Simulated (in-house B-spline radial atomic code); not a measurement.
# Am¹⁵⁺: excited configurations in jj coupling

How much energy does it take to promote electrons of Am¹⁵⁺ to other shells? Each configuration is solved by itself and compared with the reference.

The numbers are computed with in-house B-spline radial atomic code version 1 (Dirac-Hartree-Fock, average of configuration, Fermi nucleus, basis-set limit), except any that are marked as measured or tabulated.

### Step 1. The system

| Item | Value |
| --- | --- |
| element | americium (Z = 95) |
| charge | +15 |
| electrons | 80 |
| configuration | 1s2 2s2 2p6 3s2 3p6 3d10 4s2 4p6 4d10 4f14 5s2 5p6 5d10 6s2 |
| Hamiltonian | Dirac-Coulomb |
| nucleus | Fermi, rms radius 5.905 fm |

The run's settings:

```ini
Z = 95
electrons = 80.0
configuration = 1s2 2s2 2p6 3s2 3p6 3d10 4s2 4p6 4d10 4f14 5s2 5p6 5d10 6s2
hamiltonian = dirac
method = hf
spin_polarised = False
nucleus = fermi
rms_radius = 5.9048
mass_number = 243
atomic_mass = 243.061379889
speed_of_light = 137.035999084
```

This reference run was done before. Its total energy is -30421.910947 hartree, and its levels are (the highest eight at most):

| orbital | occupation | energy (eV) | <r> (bohr) |
| --- | --- | --- | --- |
| 4f5/2 | 6 | -760.68 | 0.3295 |
| 4f7/2 | 8 | -746.92 | 0.3347 |
| 5s1/2 | 2 | -655.42 | 0.6232 |
| 5p1/2 | 2 | -580.32 | 0.6444 |
| 5p3/2 | 4 | -508.21 | 0.7126 |
| 5d3/2 | 4 | -392.58 | 0.7692 |
| 5d5/2 | 6 | -381.06 | 0.7916 |
| 6s1/2 | 2 | -284.94 | 1.189 |

### Step 2. 1s2 2s2 2p6 3s2 3p6 3d10 4s2 4p6 4d10 4f14 5s2 5p6 5d-4 5d+5 6s2 6d+1

In configurations, a minus sign after the shell means j = l − 1/2 and a plus sign j = l + 1/2; the count of electrons follows.

Changes to the settings of step 1:

```diff
@@ -2,3 +2,3 @@
 electrons = 80.0
-configuration = 1s2 2s2 2p6 3s2 3p6 3d10 4s2 4p6 4d10 4f14 5s2 5p6 5d10 6s2
+configuration = 1s2 2s2 2p6 3s2 3p6 3d10 4s2 4p6 4d10 4f14 5s2 5p6 5d-4 5d+5 6s2 6d+1
 hamiltonian = dirac
```

Results of the run (chosen fields of its result record, rounded):

```text
{
  "status": "converged",
  "iterations": 9,
  "energy [hartree]": {"total": -30415.1853155, "kinetic": 37852.9965129, "nuclear": -78215.4564883, "coulomb": 10429.6204511, "exact_exchange": -482.345791188},
  "breit [hartree]": {"gaunt": 47.25804, "retardation": -4.963786, "frequency_dependence": -1.174772},
  "qed [hartree]": {"self_energy": 39.01248, "uehling": -10.21944, "wichmann_kroll": 0.5641519},
  "total_with_corrections [hartree]": -30344.6701339,
  "orbitals [hartree, bohr; first row names the columns]": [
    ["name", "occ", "eps", "<r>"],
    ["1s1/2", 2.0, -4637.7838, 0.013016],
    ["2s1/2", 2.0, -892.7553, 0.053773],
    ["2p1/2", 2.0, -861.28159, 0.043396],
    ["2p3/2", 4.0, -695.94035, 0.054004],
    ["3s1/2", 2.0, -238.92438, 0.14006],
    ["3p1/2", 2.0, -224.59375, 0.13145],
    ["3p3/2", 4.0, -185.79135, 0.1504],
    ["3d3/2", 4.0, -163.3994, 0.12964],
    ["3d5/2", 6.0, -155.72307, 0.13519],
    ["4s1/2", 2.0, -71.554508, 0.30327],
    ["4p1/2", 2.0, -64.980332, 0.30123],
    ["4p3/2", 4.0, -54.54011, 0.33692],
    ["4d3/2", 4.0, -44.111414, 0.33226],
    ["4d5/2", 6.0, -42.185667, 0.34334],
    ["4f5/2", 6.0, -28.425284, 0.32922],
    ["4f7/2", 8.0, -27.914046, 0.33431],
    ["5s1/2", 2.0, -24.468213, 0.62109],
    ["5p1/2", 2.0, -21.719298, 0.64204],
    ["5p3/2", 4.0, -18.98802, 0.70897],
    ["5d3/2", 4.0, -14.774111, 0.76352],
    ["5d5/2", 5.0, -14.342988, 0.78457],
    ["6s1/2", 2.0, -10.672128, 1.178],
    ["6d5/2", 1.0, -7.2336674, 1.5404]
  ],
  "sum_r [bohr^k]": {"-1": 823.5145, "1": 29.74193, "2": 20.29108},
  "energy_minus_base [hartree]": 6.72563193,
  "energy_minus_base_with_corrections [hartree]": 6.72436576
}
```

Run time: 2 s. Hardware: 1 thread, shared host.

energy_minus_base is the energy less that of the reference run.

### Step 3. Configuration 1s2 2s2 2p6 3s2 3p6 3d10 4s2 4p6 4d10 4f14 5s2 5p6 5d10 6s1 6g+1

The run's settings:

```ini
Z = 95
electrons = 80.0
configuration = 1s2 2s2 2p6 3s2 3p6 3d10 4s2 4p6 4d10 4f14 5s2 5p6 5d10 6s1 6g+1
hamiltonian = dirac
method = hf
spin_polarised = False
nucleus = fermi
rms_radius = 5.9048
mass_number = 243
atomic_mass = 243.061379889
speed_of_light = 137.035999084
```

Results of the run:

```text
{
  "status": "converged",
  "iterations": 9,
  "energy [hartree]": {"total": -30415.3708602, "kinetic": 37849.4968108, "nuclear": -78219.9271919, "coulomb": 10438.2830047, "exact_exchange": -483.223483726},
  "breit [hartree]": {"gaunt": 47.25009, "retardation": -4.963319, "frequency_dependence": -1.175019},
  "qed [hartree]": {"self_energy": 38.99848, "uehling": -10.21562, "wichmann_kroll": 0.5639533},
  "total_with_corrections [hartree]": -30344.8738069,
  "orbitals [hartree, bohr; first row names the columns]": [
    ["name", "occ", "eps", "<r>"],
    ["1s1/2", 2.0, -4637.6828, 0.013016],
    ["2s1/2", 2.0, -892.62376, 0.053774],
    ["2p1/2", 2.0, -861.15521, 0.043395],
    ["2p3/2", 4.0, -695.81584, 0.054004],
    ["3s1/2", 2.0, -238.79145, 0.14007],
    ["3p1/2", 2.0, -224.46514, 0.13145],
    ["3p3/2", 4.0, -185.66505, 0.15041],
    ["3d3/2", 4.0, -163.26959, 0.12964],
    ["3d5/2", 6.0, -155.60001, 0.13519],
    ["4s1/2", 2.0, -71.424252, 0.30333],
    ["4p1/2", 2.0, -64.85474, 0.30125],
    ["4p3/2", 4.0, -54.420548, 0.33693],
    ["4d3/2", 4.0, -43.988024, 0.33231],
    ["4d5/2", 6.0, -42.076278, 0.34298],
    ["4f5/2", 6.0, -28.303989, 0.32933],
    ["4f7/2", 8.0, -27.799775, 0.33453],
    ["5s1/2", 2.0, -24.386584, 0.62394],
    ["5p1/2", 2.0, -21.639374, 0.6437],
    ["5p3/2", 4.0, -18.983993, 0.71103],
    ["5d3/2", 4.0, -14.728563, 0.76686],
    ["5d5/2", 6.0, -14.306788, 0.78887],
    ["6s1/2", 1.0, -10.736422, 1.1797],
    ["6g9/2", 1.0, -3.921246, 2.3472]
  ],
  "sum_r [bohr^k]": {"-1": 823.5615, "1": 30.21387, "2": 23.28756},
  "energy_minus_base [hartree]": 6.54008723,
  "energy_minus_base_with_corrections [hartree]": 6.52069272
}
```

Wall time 2.1 s (1 thread, shared host).

### Step 4. Run with 1s2 2s2 2p6 3s2 3p6 3d10 4s2 4p6 4d-3 4d+6 4f14 5s2 5p6 5d10 5f-1 6s2

The run's settings:

```ini
Z = 95
electrons = 80.0
configuration = 1s2 2s2 2p6 3s2 3p6 3d10 4s2 4p6 4d-3 4d+6 4f14 5s2 5p6 5d10 5f-1 6s2
hamiltonian = dirac
method = hf
spin_polarised = False
nucleus = fermi
rms_radius = 5.9048
mass_number = 243
atomic_mass = 243.061379889
speed_of_light = 137.035999084
```

Results of the run:

```text
{
  "status": "converged",
  "iterations": 9,
  "energy [hartree]": {"total": -30388.2659566, "kinetic": 37823.7772022, "nuclear": -78127.8763657, "coulomb": 10395.1937275, "exact_exchange": -479.360520588},
  "breit [hartree]": {"gaunt": 47.18855, "retardation": -4.956627, "frequency_dependence": -1.176021},
  "qed [hartree]": {"self_energy": 39.01958, "uehling": -10.22077, "wichmann_kroll": 0.5642248},
  "total_with_corrections [hartree]": -30317.8085061,
  "orbitals [hartree, bohr; first row names the columns]": [
    ["name", "occ", "eps", "<r>"],
    ["1s1/2", 2.0, -4638.7302, 0.013016],
    ["2s1/2", 2.0, -893.64779, 0.053769],
    ["2p1/2", 2.0, -862.15683, 0.04339],
    ["2p3/2", 4.0, -696.85121, 0.053999],
    ["3s1/2", 2.0, -239.61262, 0.14002],
    ["3p1/2", 2.0, -225.28816, 0.13141],
    ["3p3/2", 4.0, -186.46999, 0.15034],
    ["3d3/2", 4.0, -164.05658, 0.12973],
    ["3d5/2", 6.0, -156.44198, 0.13511],
    ["4s1/2", 2.0, -71.940691, 0.30262],
    ["4p1/2", 2.0, -65.205, 0.30048],
    ["4p3/2", 4.0, -54.899731, 0.33586],
    ["4d3/2", 3.0, -44.482742, 0.33269],
    ["4d5/2", 6.0, -42.578257, 0.34132],
    ["4f5/2", 6.0, -28.725478, 0.32666],
    ["4f7/2", 8.0, -28.330338, 0.33173],
    ["5s1/2", 2.0, -24.484961, 0.61828],
    ["5p1/2", 2.0, -21.7104, 0.63908],
    ["5p3/2", 4.0, -18.986261, 0.70567],
    ["5d3/2", 4.0, -14.728178, 0.75898],
    ["5d5/2", 6.0, -14.254185, 0.78135],
    ["5f5/2", 1.0, -9.6788252, 0.91642],
    ["6s1/2", 2.0, -10.57127, 1.1793]
  ],
  "sum_r [bohr^k]": {"-1": 822.5926, "1": 29.45594, "2": 19.05226},
  "energy_minus_base [hartree]": 33.6449908,
  "energy_minus_base_with_corrections [hartree]": 33.5859936
}
```

Wall time 1.9 s (1 thread, shared host).

### Step 5. Run with 1s2 2s2 2p6 3s2 3p6 3d10 4s2 4p6 4d10 4f14 5s2 5p6 5d10 6s1 7f-1

The run's settings:

```ini
Z = 95
electrons = 80.0
configuration = 1s2 2s2 2p6 3s2 3p6 3d10 4s2 4p6 4d10 4f14 5s2 5p6 5d10 6s1 7f-1
hamiltonian = dirac
method = hf
spin_polarised = False
nucleus = fermi
rms_radius = 5.9048
mass_number = 243
atomic_mass = 243.061379889
speed_of_light = 137.035999084
```

Results of the run:

```text
{
  "status": "converged",
  "iterations": 9,
  "energy [hartree]": {"total": -30415.1861472, "kinetic": 37849.3457133, "nuclear": -78212.410907, "coulomb": 10431.0859884, "exact_exchange": -483.206941972},
  "breit [hartree]": {"gaunt": 47.25151, "retardation": -4.963493, "frequency_dependence": -1.17501},
  "qed [hartree]": {"self_energy": 38.99842, "uehling": -10.21561, "wichmann_kroll": 0.5639531},
  "total_with_corrections [hartree]": -30344.6878857,
  "orbitals [hartree, bohr; first row names the columns]": [
    ["name", "occ", "eps", "<r>"],
    ["1s1/2", 2.0, -4637.7618, 0.013016],
    ["2s1/2", 2.0, -892.70268, 0.053774],
    ["2p1/2", 2.0, -861.23412, 0.043395],
    ["2p3/2", 4.0, -695.89475, 0.054004],
    ["3s1/2", 2.0, -238.87407, 0.14007],
    ["3p1/2", 2.0, -224.54802, 0.13146],
    ["3p3/2", 4.0, -185.74823, 0.15041],
    ["3d3/2", 4.0, -163.35324, 0.12964],
    ["3d5/2", 6.0, -155.68178, 0.13519],
    ["4s1/2", 2.0, -71.519276, 0.30335],
    ["4p1/2", 2.0, -64.950049, 0.30127],
    ["4p3/2", 4.0, -54.516977, 0.33695],
    ["4d3/2", 4.0, -44.085223, 0.33235],
    ["4d5/2", 6.0, -42.172159, 0.343],
    ["4f5/2", 6.0, -28.401801, 0.32938],
    ["4f7/2", 8.0, -27.893138, 0.33456],
    ["5s1/2", 2.0, -24.488527, 0.62382],
    ["5p1/2", 2.0, -21.743525, 0.64352],
    ["5p3/2", 4.0, -19.081755, 0.71072],
    ["5d3/2", 4.0, -14.829343, 0.76615],
    ["5d5/2", 6.0, -14.399101, 0.78824],
    ["6s1/2", 1.0, -10.814962, 1.178],
    ["7f5/2", 1.0, -3.7356873, 2.8736]
  ],
  "sum_r [bohr^k]": {"-1": 823.4823, "1": 30.73123, "2": 26.17252},
  "energy_minus_base [hartree]": 6.72480025,
  "energy_minus_base_with_corrections [hartree]": 6.70661395
}
```

Run time: 2 s. Hardware: 1 thread, shared host.

### Step 6. Configuration 1s2 2s2 2p6 3s2 3p6 3d10 4s2 4p6 4d10 4f14 5s2 5p-1 5p+4 5d10 6s2 7f-1

The run's settings:

```ini
Z = 95
electrons = 80.0
configuration = 1s2 2s2 2p6 3s2 3p6 3d10 4s2 4p6 4d10 4f14 5s2 5p-1 5p+4 5d10 6s2 7f-1
hamiltonian = dirac
method = hf
spin_polarised = False
nucleus = fermi
rms_radius = 5.9048
mass_number = 243
atomic_mass = 243.061379889
speed_of_light = 137.035999084
```

Results of the run:

```text
{
  "status": "converged",
  "iterations": 9,
  "energy [hartree]": {"total": -30404.4251948, "kinetic": 37833.5526877, "nuclear": -78149.8493853, "coulomb": 10393.1911462, "exact_exchange": -481.319643443},
  "breit [hartree]": {"gaunt": 47.20978, "retardation": -4.959313, "frequency_dependence": -1.176404},
  "qed [hartree]": {"self_energy": 39.00773, "uehling": -10.21776, "wichmann_kroll": 0.564036},
  "total_with_corrections [hartree]": -30333.958583,
  "orbitals [hartree, bohr; first row names the columns]": [
    ["name", "occ", "eps", "<r>"],
    ["1s1/2", 2.0, -4638.4228, 0.013016],
    ["2s1/2", 2.0, -893.2906, 0.053772],
    ["2p1/2", 2.0, -861.80822, 0.043395],
    ["2p3/2", 4.0, -696.48041, 0.054003],
    ["3s1/2", 2.0, -239.41888, 0.14006],
    ["3p1/2", 2.0, -225.06829, 0.13147],
    ["3p3/2", 4.0, -186.28817, 0.1504],
    ["3d3/2", 4.0, -163.89159, 0.12963],
    ["3d5/2", 6.0, -156.22511, 0.13518],
    ["4s1/2", 2.0, -72.024451, 0.3032],
    ["4p1/2", 2.0, -65.411017, 0.30153],
    ["4p3/2", 4.0, -55.012162, 0.33673],
    ["4d3/2", 4.0, -44.565798, 0.33193],
    ["4d5/2", 6.0, -42.666476, 0.34268],
    ["4f5/2", 6.0, -28.888804, 0.32872],
    ["4f7/2", 8.0, -28.388034, 0.33401],
    ["5s1/2", 2.0, -24.757134, 0.62023],
    ["5p1/2", 1.0, -22.14654, 0.63998],
    ["5p3/2", 4.0, -19.376967, 0.7074],
    ["5d3/2", 4.0, -15.020665, 0.76238],
    ["5d5/2", 6.0, -14.679037, 0.78178],
    ["6s1/2", 2.0, -10.919248, 1.1692],
    ["7f5/2", 1.0, -3.7620553, 2.8526]
  ],
  "sum_r [bohr^k]": {"-1": 822.8239, "1": 31.13641, "2": 26.91933},
  "energy_minus_base [hartree]": 17.4857526,
  "energy_minus_base_with_corrections [hartree]": 17.4359167
}
```

Run time: 2 s. Hardware: 1 thread, shared host.

### Step 7. Energies above the reference

| net move | configuration | energy above the reference (eV) | with Breit, QED, recoil (eV) | largest <r> (bohr) |
| --- | --- | --- | --- | --- |
| 6s → 6g9/2 | 1s2 2s2 2p6 3s2 3p6 3d10 4s2 4p6 4d10 4f14 5s2 5p6 5d10 6s1 6g+1 | 177.96 | 177.44 | 2.35 |
| 6s → 7f5/2 | 1s2 2s2 2p6 3s2 3p6 3d10 4s2 4p6 4d10 4f14 5s2 5p6 5d10 6s1 7f-1 | 182.99 | 182.50 | 2.87 |
| 5d5/2 → 6d5/2 | 1s2 2s2 2p6 3s2 3p6 3d10 4s2 4p6 4d10 4f14 5s2 5p6 5d-4 5d+5 6s2 6d+1 | 183.01 | 182.98 | 1.54 |
| 5p1/2 → 7f5/2 | 1s2 2s2 2p6 3s2 3p6 3d10 4s2 4p6 4d10 4f14 5s2 5p-1 5p+4 5d10 6s2 7f-1 | 475.81 | 474.46 | 2.85 |
| 4d3/2 → 5f5/2 | 1s2 2s2 2p6 3s2 3p6 3d10 4s2 4p6 4d-3 4d+6 4f14 5s2 5p6 5d10 5f-1 6s2 | 915.53 | 913.92 | 1.18 |

**Reading.** The lowest of them is 6s → 6g9/2 at 177.96 eV and the highest 4d3/2 → 5f5/2 at 915.53 eV. 2 of them lie more than 2 % above the ionisation threshold that Koopmans' theorem gives (284.94 eV), where such states can decay by emitting an electron. Two partly filled shells share a symmetry and can mix in the average, which may lower the energy, for: 5d5/2 → 6d5/2. These are averages over configurations, without correlation, not spectroscopic levels.
